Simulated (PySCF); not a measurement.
**C3H5NSi (SMILES N#CC1C[SiH2]1) at 4 levels**

We compute a comparison of 4 runs (HF/STO-3G, B3LYP/6-31G*, SVWN5/6-31G*, B3LYP/aug-cc-pVDZ) of C3H5NSi. 

Program for the calculation: PySCF 2.14.0.

## 1. The system as given

C3H5NSi: 10 atoms, total charge 0, spin state singlet. SMILES: `N#CC1C[SiH2]1`. The coordinates come from a GFN2-xTB relaxation.

Bond lengths: N1–C2 1.148 Å, C2–C3 1.406 Å, C3–C4 1.545 Å, C3–Si5 1.914 Å, C4–Si5 1.877 Å, C3–H6 1.084 Å, C4–H7 1.082 Å, C4–H8 1.082 Å, Si5–H9 1.448 Å, Si5–H10 1.451 Å. Some angles: N1–C2–C3 178.2°, C2–C3–C4 117.2°, C2–C3–Si5 119.2°, C4–C3–Si5 64.7°, C3–C4–Si5 67.2°, C3–Si5–C4 48.1°, C2–C3–H6 112.7°, C4–C3–H6 116.1°, Si5–C3–H6 118.9°, C3–C4–H7 114.8°.

## 2. Energy and gradient at HF/STO-3G (run 1)

File job.py:

```python
# N#CC1C[SiH2]1
import pyscf.grad
from pyscf import gto, scf

molecule = gto.M(
    atom='''
N     -2.449280    -1.209320     0.761190
C     -1.356970    -0.859400     0.709620
C     -0.032670    -0.392850     0.629170
C      0.654210    -0.453170    -0.753030
Si     0.312770     1.303600    -0.186720
H      0.570850    -0.700310     1.475950
H      1.655570    -0.862120    -0.744900
H      0.053600    -0.891330    -1.539360
H     -0.815290     2.012160    -0.754140
H      1.407210     2.052740     0.402220
''',
    charge=0,
    verbose=4,
    basis='sto-3g',
    max_memory=1860,
)

mf = scf.RHF(molecule)
mf.conv_tol = 1e-10
mf.kernel()
if not mf.converged:
    mf = mf.newton().run(mf.mo_coeff, mf.mo_occ)

e_final = mf.e_tot
print('E = %.10f Eh' % e_final)
grad = mf.Gradients().kernel()
dip = mf.dip_moment()
pop, q = mf.mulliken_pop()
```

Launch:

```
OMP_NUM_THREADS=1 python job.py
```

The log of the run:

```text
PySCF version 2.14.0

[... 66 lines left out ...]
converged SCF energy = -454.400432946437
[... 12 lines left out ...]
Dipole moment(X, Y, Z, Debye):  3.34122,  2.75560, -0.78212
[... 6 lines left out ...]
pop of  1 C 1s            1.99488
pop of  1 C 2s            1.04932
pop of  1 C 2px           0.95988
pop of  1 C 2py           0.95072
pop of  1 C 2pz           0.98190
pop of  2 C 1s            1.99209
pop of  2 C 2s            1.17234
pop of  2 C 2px           0.91547
pop of  2 C 2py           1.16756
pop of  2 C 2pz           0.98292
pop of  3 C 1s            1.99242
pop of  3 C 2s            1.21774
pop of  3 C 2px           1.00202
pop of  3 C 2py           1.10868
pop of  3 C 2pz           0.95121
pop of  4 Si 1s           1.99962
pop of  4 Si 2s           1.98742
pop of  4 Si 3s           1.15308
pop of  4 Si 2px          1.96532
pop of  4 Si 2py          1.96031
pop of  4 Si 2pz          1.96908
pop of  4 Si 3px          0.79329
pop of  4 Si 3py          0.64928
pop of  4 Si 3pz          0.82657
pop of  5 H 1s            0.92415
pop of  6 H 1s            0.93796
pop of  7 H 1s            0.93492
pop of  8 H 1s            1.11227
pop of  9 H 1s            1.11918
 ** Mulliken atomic charges  **
charge of    0N =     -0.22839
charge of    1C =      0.06331
charge of    2C =     -0.23038
charge of    3C =     -0.27208
charge of    4Si =      0.69603
charge of    5H =      0.07585
charge of    6H =      0.06204
charge of    7H =      0.06508
charge of    8H =     -0.11227
charge of    9H =     -0.11918
```

It took 2.2 s on 1 thread of Intel Xeon at 2.70GHz, shared host; peak memory 0.12 GiB.

## 3. Energy and gradient at B3LYP/6-31G(d) (spherical functions) (run 2)

File job.py:

```python
from pyscf import gto, dft

molecule = gto.M(
    atom='''
N     -4.628468    -2.285284     1.438441
C     -2.564302    -1.624031     1.340987
C     -0.061737    -0.742379     1.188959
C      1.236278    -0.856367    -1.423020
Si     0.591050     2.463447    -0.352850
H      1.078750    -1.323394     2.789141
H      3.128574    -1.629171    -1.407657
H      0.101289    -1.684370    -2.908969
H     -1.540675     3.802431    -1.425118
H      2.659241     3.879116     0.760086
''',
    charge=0,
    verbose=3,
    unit='bohr',
    spin=0,
    basis='6-31g*',
    max_memory=1860,
)

mf = dft.RKS(molecule)
mf.xc = 'b3lyp'
mf.conv_tol = 1e-10
mf.grids.level = 5
mf.kernel()
if not mf.converged:
    mf = mf.newton().run(mf.mo_coeff, mf.mo_occ)

e_tot = mf.e_tot
print('E = %.10f Eh' % e_tot)
grad = mf.nuc_grad_method().kernel()
dip = mf.dip_moment()
pop, q = mf.mulliken_pop()
```

Launch:

```
OMP_NUM_THREADS=1 python job.py
```

The log of the run:

```text
converged SCF energy = -461.504168041387
E = -461.5041680414 Eh
--------------- RKS gradients ---------------
         x                y                z
0 N     0.0385093717     0.0133699213    -0.0016294031
1 C    -0.0141193455    -0.0060246495    -0.0006168708
2 C    -0.0138734300    -0.0093923201     0.0015316230
3 C    -0.0007582200    -0.0040113915     0.0007150609
4 Si    -0.0040468066     0.0222840875    -0.0011633446
5 H    -0.0043669252    -0.0018163384    -0.0024549562
6 H    -0.0054247296    -0.0007794210    -0.0004209782
7 H     0.0031306099    -0.0002984202     0.0038484583
8 H     0.0075391540    -0.0061629173     0.0031164710
9 H    -0.0065881565    -0.0071683409    -0.0029255224
----------------------------------------------
Dipole moment(X, Y, Z, Debye):  3.97864,  1.93953, -0.79435
 ** Mulliken pop  **
pop of  0 N 1s            1.99809
pop of  0 N 2s            0.84364
pop of  0 N 3s            0.86263
pop of  0 N 2px           0.91419
pop of  0 N 2py           0.71295
pop of  0 N 2pz           0.65092
pop of  0 N 3px           0.46515
pop of  0 N 3py           0.43118
pop of  0 N 3pz           0.40310
pop of  0 N 3dxy          0.01244
pop of  0 N 3dyz          0.00135
pop of  0 N 3dz^2         0.00333
pop of  0 N 3dxz          0.01267
pop of  0 N 3dx2-y2       0.01112
pop of  1 C 1s            1.99696
pop of  1 C 2s            0.70126
pop of  1 C 3s            0.32859
pop of  1 C 2px           0.80351
pop of  1 C 2py           0.61465
pop of  1 C 2pz           0.60150
pop of  1 C 3px           0.05571
pop of  1 C 3py           0.30599
pop of  1 C 3pz           0.34103
pop of  1 C 3dxy          0.01540
pop of  1 C 3dyz          0.00122
pop of  1 C 3dz^2         0.00322
pop of  1 C 3dxz          0.01385
pop of  1 C 3dx2-y2       0.01349
pop of  2 C 1s            1.99685
pop of  2 C 2s            0.66266
pop of  2 C 3s            0.55425
pop of  2 C 2px           0.69759
pop of  2 C 2py           0.72228
pop of  2 C 2pz           0.71364
pop of  2 C 3px           0.29389
pop of  2 C 3py           0.41135
pop of  2 C 3pz           0.24965
pop of  2 C 3dxy          0.00611
pop of  2 C 3dyz          0.00589
pop of  2 C 3dz^2         0.00868
pop of  2 C 3dxz          0.01123
pop of  2 C 3dx2-y2       0.00649
pop of  3 C 1s            1.99663
pop of  3 C 2s            0.66987
pop of  3 C 3s            0.64098
pop of  3 C 2px           0.72449
pop of  3 C 2py           0.70119
pop of  3 C 2pz           0.67307
pop of  3 C 3px           0.34887
pop of  3 C 3py           0.40044
pop of  3 C 3pz           0.26793
pop of  3 C 3dxy          0.00459
pop of  3 C 3dyz          0.00591
pop of  3 C 3dz^2         0.00729
pop of  3 C 3dxz          0.00801
pop of  3 C 3dx2-y2       0.00474
pop of  4 Si 1s           1.99966
pop of  4 Si 2s           1.99571
pop of  4 Si 3s           0.98715
pop of  4 Si 4s           0.22528
pop of  4 Si 2px          1.98786
pop of  4 Si 2py          1.98670
pop of  4 Si 2pz          1.98757
pop of  4 Si 3px          0.67957
pop of  4 Si 3py          0.61961
pop of  4 Si 3pz          0.62331
pop of  4 Si 4px          0.13212
pop of  4 Si 4py          0.04911
pop of  4 Si 4pz          0.18416
pop of  4 Si 3dxy         0.05174
pop of  4 Si 3dyz         0.04266
pop of  4 Si 3dz^2        0.01288
pop of  4 Si 3dxz         0.02081
pop of  4 Si 3dx2-y2      0.03310
pop of  5 H 1s            0.52056
pop of  5 H 2s            0.27529
pop of  6 H 1s            0.52300
pop of  6 H 2s            0.29167
pop of  7 H 1s            0.52093
pop of  7 H 2s            0.28196
pop of  8 H 1s            0.51100
pop of  8 H 2s            0.50946
pop of  9 H 1s            0.51190
pop of  9 H 2s            0.52152
 ** Mulliken atomic charges  **
charge of    0N =     -0.32276
charge of    1C =      0.20362
charge of    2C =     -0.34056
charge of    3C =     -0.45402
charge of    4Si =      0.38102
charge of    5H =      0.20415
charge of    6H =      0.18533
charge of    7H =      0.19711
charge of    8H =     -0.02046
charge of    9H =     -0.03342
```

It took 55 s on 1 thread of Intel Xeon at 2.70GHz, shared host; peak memory 0.86 GiB.

## 4. Energy and gradient at SVWN5/6-31G(d) (spherical functions) (run 3)

File run.py:

```python
from pyscf import gto, dft

mol = gto.M(
    atom=[
    ('N', (-2.449280, -1.209320, 0.761190)),
    ('C', (-1.356970, -0.859400, 0.709620)),
    ('C', (-0.032670, -0.392850, 0.629170)),
    ('C', (0.654210, -0.453170, -0.753030)),
    ('Si', (0.312770, 1.303600, -0.186720)),
    ('H', (0.570850, -0.700310, 1.475950)),
    ('H', (1.655570, -0.862120, -0.744900)),
    ('H', (0.053600, -0.891330, -1.539360)),
    ('H', (-0.815290, 2.012160, -0.754140)),
    ('H', (1.407210, 2.052740, 0.402220)),
],
    verbose=4,
    spin=0,
    basis='6-31g*',
    max_memory=1860,
)

mf = dft.RKS(mol)
mf.xc = 'svwn'
mf.conv_tol = 1e-10
mf.grids.level = 5
mf.kernel()
if not mf.converged:
    mf = mf.newton().run(mf.mo_coeff, mf.mo_occ)

etot = mf.e_tot
print('E(%s) = %.9f' % ('SVWN5', etot))
grad = mf.nuc_grad_method().kernel()
mf.analyze()
```

Launch:

```
OMP_NUM_THREADS=1 python run.py
```

The log of the run:

```text
PySCF version 2.14.0

[... 100 lines left out ...]
Nuclear Repulsion Energy =             191.897046105401955
[... 9 lines left out ...]
MO #4   energy= -9.80730436952613  occ= 2
[... 7 lines left out ...]
MO #12  energy= -0.597527712920272 occ= 2
[... 7 lines left out ...]
MO #20  energy= -0.28832862881208  occ= 2
[... 7 lines left out ...]
MO #28  energy= 0.0630721359217672 occ= 0
[... 7 lines left out ...]
MO #36  energy= 0.260901160527875  occ= 0
[... 7 lines left out ...]
MO #44  energy= 0.569091752405544  occ= 0
[... 7 lines left out ...]
MO #52  energy= 0.791322362202015  occ= 0
[... 7 lines left out ...]
MO #60  energy= 1.03570946043082   occ= 0
[... 7 lines left out ...]
MO #68  energy= 1.66752424647198   occ= 0
[... 7 lines left out ...]
MO #76  energy= 2.0680040062382    occ= 0
[... 7 lines left out ...]
MO #84  energy= 3.24844747362785   occ= 0
[... 58 lines left out ...]
pop of  4 Si 1s           2.00000
pop of  4 Si 2s           1.99964
pop of  4 Si 3s           1.07026
pop of  4 Si 4s           0.00705
pop of  4 Si 2px          1.99974
pop of  4 Si 2py          1.99968
pop of  4 Si 2pz          1.99975
pop of  4 Si 3px          0.87876
pop of  4 Si 3py          0.67283
pop of  4 Si 3pz          0.88312
pop of  4 Si 4px          0.01168
pop of  4 Si 4py          0.01341
pop of  4 Si 4pz          0.00538
pop of  4 Si 3dxy         0.00988
pop of  4 Si 3dyz         0.00792
pop of  4 Si 3dz^2        0.00262
pop of  4 Si 3dxz         0.00438
pop of  4 Si 3dx2-y2      0.00545
pop of  5 H 1s            0.83116
pop of  5 H 2s            0.00744
pop of  6 H 1s            0.84747
pop of  6 H 2s            0.00672
pop of  7 H 1s            0.84147
pop of  7 H 2s            0.00694
pop of  8 H 1s            1.01351
pop of  8 H 2s            0.00336
pop of  9 H 1s            1.02337
pop of  9 H 2s            0.00304
 ** Mulliken atomic charges  **
charge of    0N =     -0.22352
charge of    1C =      0.07219
charge of    2C =     -0.29242
charge of    3C =     -0.40022
charge of    4Si =      0.42846
charge of    5H =      0.16140
charge of    6H =      0.14581
charge of    7H =      0.15159
charge of    8H =     -0.01688
charge of    9H =     -0.02641
Dipole moment(X, Y, Z, Debye):  3.97141,  1.75593, -0.77485
```

It took 38 s on 1 thread of Intel Xeon at 2.70GHz, shared host; peak memory 0.46 GiB.

## 5. Energy and gradient at B3LYP/aug-cc-pVDZ (run 4)

File calc.py:

```python
# N#CC1C[SiH2]1
import pyscf.grad
from pyscf import gto, dft

molecule = gto.M(
    atom='''
N   -2.449280  -1.209320   0.761190
C   -1.356970  -0.859400   0.709620
C   -0.032670  -0.392850   0.629170
C    0.654210  -0.453170  -0.753030
Si   0.312770   1.303600  -0.186720
H    0.570850  -0.700310   1.475950
H    1.655570  -0.862120  -0.744900
H    0.053600  -0.891330  -1.539360
H   -0.815290   2.012160  -0.754140
H    1.407210   2.052740   0.402220
''',
    max_memory=1860,
    charge=0,
    verbose=3,
    basis='aug-cc-pvdz',
)

mf = dft.RKS(molecule, xc='b3lyp')
mf.conv_tol = 1e-10
mf.grids.level = 5
mf.kernel()
if not mf.converged:
    mf = mf.newton().run(mf.mo_coeff, mf.mo_occ)

e_tot = mf.e_tot
print('Final energy', e_tot)
grad = mf.Gradients().kernel()
mf.analyze()
```

Launch:

```
OMP_NUM_THREADS=1 python calc.py
```

The log of the run:

```text
converged SCF energy = -461.545419121325
[... 19 lines left out ...]
MO #10  energy= -0.91116970376361  occ= 2
[... 13 lines left out ...]
MO #24  energy= -0.0202380338321033 occ= 0
[... 13 lines left out ...]
MO #38  energy= 0.0871419534385224 occ= 0
[... 13 lines left out ...]
MO #52  energy= 0.21356250878571   occ= 0
[... 13 lines left out ...]
MO #66  energy= 0.337989163326598  occ= 0
[... 13 lines left out ...]
MO #80  energy= 0.485637555499045  occ= 0
[... 13 lines left out ...]
MO #94  energy= 0.677697244239932  occ= 0
[... 13 lines left out ...]
MO #108 energy= 0.909239190367563  occ= 0
[... 13 lines left out ...]
MO #122 energy= 1.40845765083974   occ= 0
[... 13 lines left out ...]
MO #136 energy= 1.75370498852535   occ= 0
[... 13 lines left out ...]
MO #150 energy= 2.18537172703995   occ= 0
[... 13 lines left out ...]
MO #164 energy= 3.28936604148547   occ= 0
[... 11 lines left out ...]
Dipole moment(X, Y, Z, Debye):  4.19825,  2.15766, -0.84202
```

Run time: 2.6 min. Hardware: 1 thread of Intel Xeon at 2.70GHz, shared host; peak memory 2.1 GiB.

## 6. Overview of the runs

```csv
run,level,integration grid,energy (Eh),dipole moment (D),HOMO energy (eV),LUMO energy (eV),wall time
1,HF/STO-3G,–,-454.400433,4.40,-7.74,8.48,2.2 s
2,B3LYP/6-31G* (spherical functions),5,-461.504168,4.50,-7.06,-0.52,55 s
3,SVWN5/6-31G* (spherical functions),5,-458.782973,4.41,-6.30,-1.34,38 s
4,B3LYP/aug-cc-pVDZ,5,-461.545419,4.79,-7.31,-1.02,2.6 min
```

## 7. Outcome

| quantity | value |
| --- | --- |
| run 4: total energy | -461.54542 Eh |
| run 4: dipole moment | 4.79 D |
| run 4: HOMO energy | -7.31 eV |
| run 4: LUMO energy | -1.02 eV |
| run 4: HOMO–LUMO gap | 6.30 eV |
| run 4: largest force on an atom | 2.095 eV/Å |

What this shows: The dipole moment (its size) runs from 4.40 D (HF/STO-3G) to 4.79 D (B3LYP/aug-cc-pVDZ). The two ends differ in method and basis. The HOMO–LUMO gap runs from 4.96 eV (SVWN5/6-31G*) to 16.22 eV (HF/STO-3G). Totals of different functionals can't be ranked against each other. In run 1 the basis is minimal, so the values are rough. All runs together took 4.2 min, the longest 2.6 min.
